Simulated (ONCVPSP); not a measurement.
# An ONCV potential for fluorine, from input to tests

Aim: build the potential from the settings below, then test how well it stands in for the atom: other configurations, scattering, ghost states and the plane-wave cutoff that it needs.

Method: ONCVPSP 4.0.1.1 (patched build), LDA (Perdew-Wang 92), scalar-relativistic.

### Step 1. Settings

The settings as typed:

```json
{
  "element": "fluorine (F, Z = 9)",
  "type": "optimised norm-conserving Vanderbilt (ONCV)",
  "frozen core": "[He]",
  "valence charge": "7",
  "reference configuration": "2s2 2p5",
  "partial waves": "2s: rc 0.55 bohr, ncon 4, nbas 9, qcut 15.4 1/bohr, 2 projectors, debl 2.1 Ha; 2p: rc 0.90 bohr, ncon 4, nbas 8, qcut 9.2 1/bohr, 3 projectors, debl 3.5 Ha",
  "local potential": "polynomial inside 0.35 bohr (lpopt 5, dvloc0 3 Ha)",
  "core correction": "not asked for"
}
```

The outer shells as boxes (Hund's rule for the drawing; the calculation is spin-unpolarised):

```
[He] core
2s [↑↓]
2p [↑↓][↑↓][↑ ]
```

An earlier all-electron run gives the scale for the radii.

All-electron outer shells of the reference configuration (LDA (PZ), scalar-relativistic, ld1.x):

```
shell  level (eV)  outermost node (bohr)  outermost maximum (bohr)
   1s     -658.96                      –                      0.12
   2s      -29.65                   0.24                      0.77
   2p      -11.29                      –                      0.71
```

### Step 2. The generation run

The input, F.dat:

```
# ATOM AND REFERENCE CONFIGURATION
# atsym  z   nc   nv     iexc    psfile
  F 9.00    1    2  -001012      upf
#
#   n    l    f
    1    0    2.00
    2    0    2.00
    2    1    5.00
#
# PSEUDOPOTENTIAL AND OPTIMIZATION
# lmax
    1
#
#   l,   rc,      ep,       ncon, nbas, qcut
    0    0.55    0.00    4    9   15.40
    1    0.90    0.00    4    8    9.20
#
# LOCAL POTENTIAL
# lloc, lpopt,  rc(5),   dvloc0
    4    5    0.35    3.00
#
# VANDERBILT-KLEINMAN-BYLANDER PROJECTORs
# l, nproj, debl
    0    2    2.10
    1    3    3.50
#
# MODEL CORE CHARGE
# icmod, fcfact, rcfact
    0    0.00    0.00
#
# LOG DERIVATIVE ANALYSIS
# epsh1, epsh2, depsh
   -3.00    5.00    0.02
#
# OUTPUT GRID
# rlmax, drl
    6.00    0.01
#
# TEST CONFIGURATIONS
# ncnf
    4
# nvcnf
#   n    l    f
    2
    2    0    2.00
    2    1    4.00
#
    2
    2    0    2.00
    2    1    3.00
#
    2
    2    0    2.00
    2    1    2.00
#
    2
    2    0    2.00
    2    1    4.50
#
```

The run is started by

```console
oncvpsp.x < F.dat > F.out
```

What the program wrote to F.out (without the consistency checks and plot data):

```text
ONCVPSP  (Optimized Norm-Conservinng Vanderbilt PSeudopotential)
scalar-relativistic version 4.0.1.1, modified

#   n    l    f        energy (Ha)
    1    0    2.00    -2.4215805E+01
    2    0    2.00    -1.0895829E+00
    2    1    5.00    -4.1509348E-01

Reference configufation results
  iterations    19
  all-electron total energy (Ha)   -9.91888721D+01

Begin loop to  construct optimized pseudo wave functions
and semi-local pseudopoentials for all angular momenta

   Wellstate for l =  0  n =  3
     eigenvalue =   1.0104
     asymptotic potential =   1.5104
     half-point radius =  2.3550

Calculating optimized projector #   1

 for l=   0

    Fraction of norm inside rc  0.129060
    Optimizing pswf for qcut=  15.42 a_B^-1,  ecut= 118.93 Ha
    Residual kinetic energy error=  3.96D-04 Ha

    Energy error per electron        Cutoff
         Ha          eV             Ha
         0.01000     0.27211       36.46
         0.00100     0.02721       94.87
         0.00010     0.00272      509.98
         0.00001     0.00027      809.96

Calculating optimized projector #   2

 for l=   0

    Fraction of norm inside rc  0.033801
    Optimizing pswf for qcut=  15.42 a_B^-1,  ecut= 118.93 Ha
    Residual kinetic energy error=  1.62D-04 Ha

    Energy error per electron        Cutoff
         Ha          eV             Ha
         0.01000     0.27211       35.08
         0.00100     0.02721       58.51
         0.00010     0.00272      269.79
         0.00001     0.00027      992.00

   Wellstate for l =  1  n =  4
     eigenvalue =   3.0849
     asymptotic potential =   3.5849
     half-point radius =  2.6531

   Wellstate for l =  1  n =  5
     eigenvalue =   6.5849
     asymptotic potential =   7.0849
     half-point radius =  2.4438

Calculating optimized projector #   1

 for l=   1

    Fraction of norm inside rc  0.455078
    Optimizing pswf for qcut=   9.21 a_B^-1,  ecut=  42.42 Ha
    Residual kinetic energy error=  7.11D-03 Ha

    Energy error per electron        Cutoff
         Ha          eV             Ha
         0.01000     0.27211       40.14
         0.00100     0.02721      154.45
         0.00010     0.00272      252.17
         0.00001     0.00027      333.85

Calculating optimized projector #   2

 for l=   1

    Fraction of norm inside rc  0.069256
    Optimizing pswf for qcut=   9.21 a_B^-1,  ecut=  42.42 Ha
    Residual kinetic energy error=  6.15D-03 Ha

    Energy error per electron        Cutoff
         Ha          eV             Ha
         0.01000     0.27211       39.34
         0.00100     0.02721       54.76
         0.00010     0.00272      146.52
         0.00001     0.00027      248.51

Calculating optimized projector #   3

 for l=   1

    Fraction of norm inside rc  0.046554
    Optimizing pswf for qcut=   9.21 a_B^-1,  ecut=  42.42 Ha
    Residual kinetic energy error=  1.52D-02 Ha

    Energy error per electron        Cutoff
         Ha          eV             Ha
         0.01000     0.27211       45.33
         0.00100     0.02721       60.97
         0.00010     0.00272      185.89
         0.00001     0.00027      395.47

Construct Vanderbilt / Kleinmman-Bylander projectors

B matrix Hermiticity error, ll=   0
   1   2    1.1556E-04

  Orthonormal projector coefficients -6.9715E+01  1.5313E+01

B matrix Hermiticity error, ll=   1
   1   2   -2.1548E-04
   1   3    3.5588E-04
   2   3    1.1744E-04

  Orthonormal projector coefficients  9.8532E+01 -1.1389E+01 -6.5184E+00

Pseudoatom total energy  -23.970993

Diagnostic tests using Vanderbilt-Kleinman-Bylander pseudopotentials
  1 or more projectors used as specified by nproj input data

   l    rcore       rmatch      e in        delta e   norm test  slope test

   0   0.5513508   0.5680910  -1.0895829   0.0000098   1.0000791   1.0000525
   0   0.5513508   0.5680910   1.0104171   0.0001814   1.0003627   1.0003627

   1   0.9004558   0.9277956  -0.4150935  -0.0000120   1.0000601   1.0000862
   1   0.9004558   0.9277956   3.0849065  -0.0000065   1.0002487   1.0002487
   1   0.9004558   0.9277956   6.5849065   0.0001505   1.0003367   1.0003367

 Testing for bound ghosts
   n   l    E NL Schr. Eq   E Basis Diag.   E Cutoff

       0                      -18.677818   1137.87  WARNING - GHOST(-)
   1   0       -1.089573       -0.661646   1137.87

   2   1       -0.415105       -0.365698    485.88

 Testing for highly-localized positive-energy ghosts
       l    <radius>/rc     E Basis Diag.   E Cutoff

       1        0.564726      267.236117    485.88  WARNING - GHOST(+)

Test configuration 0

   n   l     f        eae           eps        diff
   1   0  2.0000  -24.21580463
   2   0  2.0000   -1.08958287   -1.08957310    9.78D-06
   2   1  5.0000   -0.41509348   -0.41510548   -1.20D-05

    Total energies and differences
      AE_ref= -9.91888721D+01  AE_tst= -9.91888721D+01  dif=  0.00D+00
      PS_ref= -2.39709933D+01  PS_tst= -2.39709933D+01  dif= -3.55D-14
      PSP excitation error=  3.55D-14

Test configuration 1

   n   l     f        eae           eps        diff
   1   0  2.0000  -24.97733168
   2   0  2.0000   -1.73003278   -1.73030026   -2.67D-04
   2   1  4.0000   -1.04586209   -1.04505389    8.08D-04

    Total energies and differences
      AE_ref= -9.91888721D+01  AE_tst= -9.84701333D+01  dif=  7.19D-01
      PS_ref= -2.39709933D+01  PS_tst= -2.32524793D+01  dif=  7.19D-01
      PSP excitation error=  2.25D-04

Test configuration 2

   n   l     f        eae           eps        diff
   1   0  2.0000  -25.93603064
   2   0  2.0000   -2.48476370   -2.48424292    5.21D-04
   2   1  3.0000   -1.80514109   -1.80091338    4.23D-03

    Total energies and differences
      AE_ref= -9.91888721D+01  AE_tst= -9.70546157D+01  dif=  2.13D+00
      PS_ref= -2.39709933D+01  PS_tst= -2.18390937D+01  dif=  2.13D+00
      PSP excitation error=  2.36D-03

Test configuration 3

   n   l     f        eae           eps        diff
   1   0  2.0000  -27.07676834
   2   0  2.0000   -3.33555757   -3.33130942    4.25D-03
   2   1  2.0000   -2.67718527   -2.66398025    1.32D-02

    Total energies and differences
      AE_ref= -9.91888721D+01  AE_tst= -9.48224572D+01  dif=  4.37D+00
      PS_ref= -2.39709933D+01  PS_tst= -1.96149401D+01  dif=  4.36D+00
      PSP excitation error=  1.04D-02

Test configuration 4

   n   l     f        eae           eps        diff
   1   0  2.0000  -24.57046056
   2   0  2.0000   -1.39382408   -1.39400349   -1.79D-04
   2   1  4.5000   -0.71295680   -0.71274890    2.08D-04

    Total energies and differences
      AE_ref= -9.91888721D+01  AE_tst= -9.89084297D+01  dif=  2.80D-01
      PS_ref= -2.39709933D+01  PS_tst= -2.36905680D+01  dif=  2.80D-01
      PSP excitation error=  1.70D-05
```

Run time: 5.1 s. Hardware: 1 thread of Neoverse-N1, shared host.

Partial waves on a coarse radial grid (AE all-electron, PS pseudo):

| r (bohr) | 2p AE | 2p PS | 2s AE | 2s PS |
| --- | --- | --- | --- | --- |
| 0.045 | 0.0359 | 0.0141 | -0.3593 | 0.0505 |
| 0.090 | 0.1176 | 0.0552 | -0.4521 | 0.1018 |
| 0.135 | 0.2201 | 0.1221 | -0.3926 | 0.1571 |
| 0.180 | 0.3282 | 0.2107 | -0.2534 | 0.2184 |
| 0.225 | 0.4328 | 0.3142 | -0.0790 | 0.2857 |
| 0.270 | 0.5289 | 0.4245 | 0.1040 | 0.3602 |
| 0.315 | 0.6139 | 0.5337 | 0.2799 | 0.4433 |
| 0.360 | 0.6868 | 0.6361 | 0.4400 | 0.5323 |
| 0.405 | 0.7476 | 0.7281 | 0.5800 | 0.6222 |
| 0.450 | 0.7969 | 0.8075 | 0.6984 | 0.7110 |
| 0.495 | 0.8354 | 0.8712 | 0.7954 | 0.7968 |
| 0.540 | 0.8642 | 0.9163 | 0.8721 | 0.8720 |
| 0.585 | 0.8844 | 0.9412 | 0.9305 | 0.9305 |
| 0.630 | 0.8971 | 0.9471 | 0.9726 | 0.9725 |
| 0.675 | 0.9033 | 0.9389 | 1.0003 | 1.0002 |
| 0.720 | 0.9039 | 0.9237 | 1.0157 | 1.0156 |
| 0.765 | 0.8998 | 0.9078 | 1.0206 | 1.0206 |
| 0.810 | 0.8919 | 0.8937 | 1.0169 | 1.0168 |
| 0.855 | 0.8807 | 0.8808 | 1.0060 | 1.0060 |
| 0.900 | 0.8669 | 0.8669 | 0.9893 | 0.9892 |
| 0.945 | 0.8510 | 0.8509 | 0.9678 | 0.9678 |
| 0.990 | 0.8334 | 0.8333 | 0.9428 | 0.9427 |
| 1.035 | 0.8145 | 0.8144 | 0.9149 | 0.9149 |
| 1.080 | 0.7946 | 0.7946 | 0.8850 | 0.8849 |
| 1.125 | 0.7740 | 0.7740 | 0.8536 | 0.8535 |
| 1.170 | 0.7529 | 0.7529 | 0.8212 | 0.8212 |

### Step 3. The configuration tests of the same run

The tests as a table, with energies relative to 2s2 2p5.

| valence configuration | charge | ΔE all-electron (eV) | error AE − PS (meV) |
| --- | --- | --- | --- |
| 2s2 2p4 | +1 | 19.558 | +6.1 |
| 2s2 2p3 | +2 | 58.076 | +64 |
| 2s2 2p2 | +3 | 118.817 | +283 |
| 2s2 2p4.5 | +0.5 | 7.631 | +0.5 |

### Step 4. Does it scatter like the atom?

Taken from the files of the generation run. The phase is arctan(r·R′/R) of the radial function R, unwrapped, with energies in Ha. A pole is an energy at which the radial function vanishes at the test radius. The pseudo phase is shifted by a multiple of π to meet the all-electron one at the reference energy. Levels narrower than the energy grid can be missing from the poles. The last column is the largest difference on the grid between −0.5 and +0.5 Ha.

```tsv
channel	radius (bohr)	reference (Ha)	poles AE	poles PS	window around the reference with phases within 0.05 rad (Ha)	largest difference near zero (rad)
s	0.56	-1.09	none	none	the whole range	0.000
p	0.91	-0.42	3.05	3.05	the whole range	0.000
```

Phases (rad) along the scan:

| E (Ha) | s AE | s PS | p AE | p PS |
| --- | --- | --- | --- | --- |
| -2.98 | 0.165 | 0.165 | 0.483 | 0.483 |
| -2.54 | 0.091 | 0.091 | 0.284 | 0.284 |
| -2.10 | 0.014 | 0.014 | 0.034 | 0.034 |
| -1.66 | -0.065 | -0.065 | -0.252 | -0.252 |
| -1.22 | -0.145 | -0.145 | -0.534 | -0.534 |
| -0.78 | -0.224 | -0.224 | -0.776 | -0.776 |
| -0.34 | -0.303 | -0.303 | -0.967 | -0.967 |
| 0.10 | -0.379 | -0.379 | -1.113 | -1.113 |
| 0.54 | -0.453 | -0.453 | -1.226 | -1.226 |
| 0.98 | -0.523 | -0.523 | -1.314 | -1.314 |
| 1.42 | -0.590 | -0.590 | -1.386 | -1.386 |
| 1.86 | -0.653 | -0.652 | -1.445 | -1.445 |
| 2.30 | -0.711 | -0.711 | -1.496 | -1.496 |
| 2.74 | -0.766 | -0.766 | -1.542 | -1.542 |
| 3.18 | -0.817 | -0.817 | -1.583 | -1.583 |
| 3.62 | -0.864 | -0.864 | -1.622 | -1.622 |
| 4.06 | -0.908 | -0.908 | -1.659 | -1.659 |
| 4.50 | -0.948 | -0.948 | -1.696 | -1.696 |
| 4.94 | -0.986 | -0.986 | -1.733 | -1.733 |

### Step 5. Plane-wave cutoff and ghosts

Read off the output, the cutoffs (Ha) at which the residual kinetic energy of the hardest occupied pseudo-wave falls to 1 and 0.1 mHa per electron: 154 Ha and 510 Ha.

The program's own ghost test: GHOST(-) flagged for s at -508.2 eV; GHOST(+) flagged for p at 7271.9 eV.

Cutoff (Ha) at which the first wave of each channel reaches a given error (Ha per electron):

| error | s | p |
| --- | --- | --- |
| 1.0e-02 | 36.5 | 40.1 |
| 3.2e-03 | 47.2 | 67.0 |
| 1.0e-03 | 94.9 | 154.4 |
| 3.2e-04 | 132.7 | 231.3 |
| 1.0e-04 | 510.0 | 252.2 |
| 3.2e-05 | 744.9 | 270.4 |
| 1.0e-05 | 810.0 | 333.9 |

### Step 6. Summary of results

| quantity | value |
| --- | --- |
| cutoffs for 1 and 0.1 mHa per electron, occupied waves | 154 Ha and 510 Ha |
| bound ghosts | s at -508.25 eV |
| GHOST(+) flags | p at 7272 eV |
| largest test error (AE − PS) | +283 meV, for 2s2 2p2 |
| largest phase difference near zero energy, channels read | 0.000 rad |

In words: It has a bound ghost (s), a state that the atom doesn't have, and that rules the file out. By total energies transferability is fair for so large an energy: the largest error is 283 meV on 118.8 eV, for 2s2 2p2. That test lies far up in energy; among those under 40 eV, nearer to bonding, the largest error is 6.1 meV. By its cutoff, 154 Ha for the looser tolerance, it is very hard. The tighter tolerance needs 510 Ha, and converged work needs a cutoff nearer that. At the looser tolerance the 2p wave is the slowest; 2s needs 95 Ha. Near zero energy the phases of the channels with partial waves agree within 0.001 rad. The program also flags highly localised states, GHOST(+) (p). All of this concerns the isolated atom, not yet a solid.
